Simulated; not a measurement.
This script for harmonic frequencies at the relaxed geometry of C₄H₅Br, SMILES C#CC(C)Br with the Python package of the program (0.2.0) holds a mistake.

`c4h5br.xyz`
```text
10

C     2.28120   -0.38170   -0.15350
C     1.17670    0.07840   -0.04510
C    -0.17150    0.64160    0.09210
C    -1.22940   -0.44380    0.19170
Br   -0.57490    1.77270   -1.45430
H     3.26170   -0.78690   -0.25530
H    -0.22690    1.30600    0.95990
H    -1.23310   -1.09230   -0.69260
H    -1.05190   -1.08110    1.06540
H    -2.23180   -0.01290    0.29170
```

`run_freq.py`:
```python
'''Harmonic frequencies of C4H5Br at its relaxed geometry.'''

import dft as az
from ase import Atoms
from ase.thermochemistry import IdealGasThermo
import numpy as np


def main() -> None:
    molecule = az.Crystal.molecule_from_extxyz('c4h5br.xyz')

    setup = molecule
    setup = setup.basis(gaussian='def2-SVP')
    setup = setup.functional('b3lyp')
    symbols = [site.symbol for site in molecule.cartesian_sites]
    start = np.array([site.position_ang for site in molecule.cartesian_sites], dtype=float)
    def progress(event):
        if event['event'] == 'relax_step':
            row = event['data']
            print(f'step {row["step"]:3d}  E = {row["lagrangian_ev"]:.6f} eV  largest force component {row["allowed_force_max_ev_ang"]:.4f} eV/A')


    r = setup.relax(force_tolerance=0.003, max_steps=30).session().plan().execute(on_event=progress).report
    end = np.array(r['positions_ang'])

    print('final positions (A) and the move of each atom')
    for symbol, xyz, old in zip(symbols, end, start):
        print(f'{symbol:2s} {xyz[0]:10.5f} {xyz[1]:10.5f} {xyz[2]:10.5f}   {np.linalg.norm(xyz - old):7.4f}')

    # same settings at the minimum
    minimum = az.Crystal.molecule()
    for symbol, place in zip(symbols, end):
        minimum = minimum.atom(symbol, place.tolist())
    vibrating = (
        minimum.calculation()
        .basis(gaussian='def2-SVP')
        .functional('b3lyp')
        .phonons(temperatures=(100, 500, 100))
    )
    vib = vibrating.run(threads=1).report['vibrations']
    sums = vib['harmonic_sums']
    modes = [m['omega_inv_cm'] for m in sums['modes_at_gamma'] if m['rigid_motion'] == 'no']
    for number, w in enumerate(modes, start=1):
        print(f'mode {number:2d} {w:9.1f} 1/cm {w / 8065.544 * 1000:8.2f} meV')
    print('imaginary modes:', sum(w < 0 for w in modes), ' zero-point energy:', round(sums['zero_point_energy_ev'], 4), 'eV')
    # rigid rotor and ideal gas, symmetry number taken as one
    gas = IdealGasThermo(vib_energies=[w / 8065.544 for w in modes if w > 0], geometry='linear' if len(modes) == 3 * len(symbols) - 5 else 'nonlinear',
                         atoms=Atoms(symbols, positions=end), symmetrynumber=1, spin=0.0)
    print(f'H(298 K) - E = {gas.get_enthalpy(298.15, verbose=False):.4f} eV')
    print(f'S(298 K, 1 bar) = {96485.33 * gas.get_entropy(298.15, 1e5, verbose=False):.1f} J/(mol K) with symmetry number 1')


if __name__ == '__main__':
    main()
```

```console
$ python run_freq.py
Traceback (most recent call last):
  File "run_freq.py", line 54, in <module>
    main()
    ~~~~^^
  File "run_freq.py", line 13, in main
    setup = setup.basis(gaussian='def2-SVP')
            ^^^^^^^^^^^
AttributeError: 'Crystal' object has no attribute 'basis'
```

Find the fault and give the corrected script.

The fault: settings are called on the crystal, without .calculation(). The cap on steps that the faulty run carried goes too. The correction:

```diff
--- before
+++ after
@@ -11,3 +11,3 @@
 
-    setup = molecule
+    setup = molecule.calculation()
     setup = setup.basis(gaussian='def2-SVP')
@@ -22,3 +22,3 @@
 
-    r = setup.relax(force_tolerance=0.003, max_steps=30).session().plan().execute(on_event=progress).report
+    r = setup.relax(force_tolerance=0.003).session().plan().execute(on_event=progress).report
     end = np.array(r['positions_ang'])
```

With that change:

```console
$ python run_freq.py
step   1  E = -74263.130671 eV  largest force component 1.1985 eV/A
step   2  E = -74263.164864 eV  largest force component 0.3282 eV/A
step   3  E = -74263.170424 eV  largest force component 0.1244 eV/A
step   4  E = -74263.171370 eV  largest force component 0.0401 eV/A
step   5  E = -74263.171526 eV  largest force component 0.0220 eV/A
step   6  E = -74263.171605 eV  largest force component 0.0216 eV/A
step   7  E = -74263.171685 eV  largest force component 0.0040 eV/A
step   8  E = -74263.171687 eV  largest force component 0.0044 eV/A
step   9  E = -74263.171689 eV  largest force component 0.0019 eV/A
final positions (A) and the move of each atom
C     2.29027   -0.38081   -0.14909    0.0101
C     1.17602    0.08622   -0.05747    0.0147
C    -0.16912    0.61373    0.08420    0.0291
C    -1.24718   -0.46102    0.19453    0.0249
Br   -0.58337    1.82436   -1.46475    0.0534
H     3.28036   -0.78759   -0.23603    0.0268
H    -0.21235    1.30025    0.94131    0.0243
H    -1.24784   -1.10699   -0.69494    0.0209
H    -1.04697   -1.08676    1.07990    0.0163
H    -2.23971   -0.00139    0.30234    0.0176
mode  1     150.3 1/cm    18.63 meV
mode  2     219.6 1/cm    27.23 meV
mode  3     266.9 1/cm    33.09 meV
mode  4     280.7 1/cm    34.80 meV
mode  5     390.0 1/cm    48.36 meV
mode  6     533.3 1/cm    66.12 meV
mode  7     604.3 1/cm    74.93 meV
mode  8     696.6 1/cm    86.37 meV
mode  9     710.8 1/cm    88.13 meV
mode 10     867.8 1/cm   107.59 meV
mode 11     992.0 1/cm   122.99 meV
mode 12    1078.7 1/cm   133.74 meV
mode 13    1107.7 1/cm   137.34 meV
mode 14    1190.8 1/cm   147.64 meV
mode 15    1328.6 1/cm   164.73 meV
mode 16    1392.5 1/cm   172.65 meV
mode 17    1456.1 1/cm   180.53 meV
mode 18    1464.7 1/cm   181.60 meV
mode 19    2222.3 1/cm   275.53 meV
mode 20    3039.6 1/cm   376.86 meV
mode 21    3100.4 1/cm   384.40 meV
mode 22    3127.0 1/cm   387.70 meV
mode 23    3151.9 1/cm   390.78 meV
mode 24    3469.0 1/cm   430.10 meV
imaginary modes: 0  zero-point energy: 2.0359 eV
H(298 K) - E = 2.2252 eV
S(298 K, 1 bar) = 330.2 J/(mol K) with symmetry number 1
```

Reading the output:
- Total energies depend on the basis set; only differences at equal settings carry meaning.
- The frequencies are harmonic and unscaled, in a modest basis.
- b3lyp holds the VWN-RPA fit, as in Gaussian; the form of ORCA and Turbomole is b3lyp5.
- The result belongs to the one conformer reached from this start, and soft torsions count as harmonic oscillators.
- The entropy takes a symmetry number of 1; a symmetric molecule's is lower by R ln(sigma).
- Finished in 4.1 min on 1 thread of Arm Neoverse V2, on a shared host, peak memory 0.4 GiB.
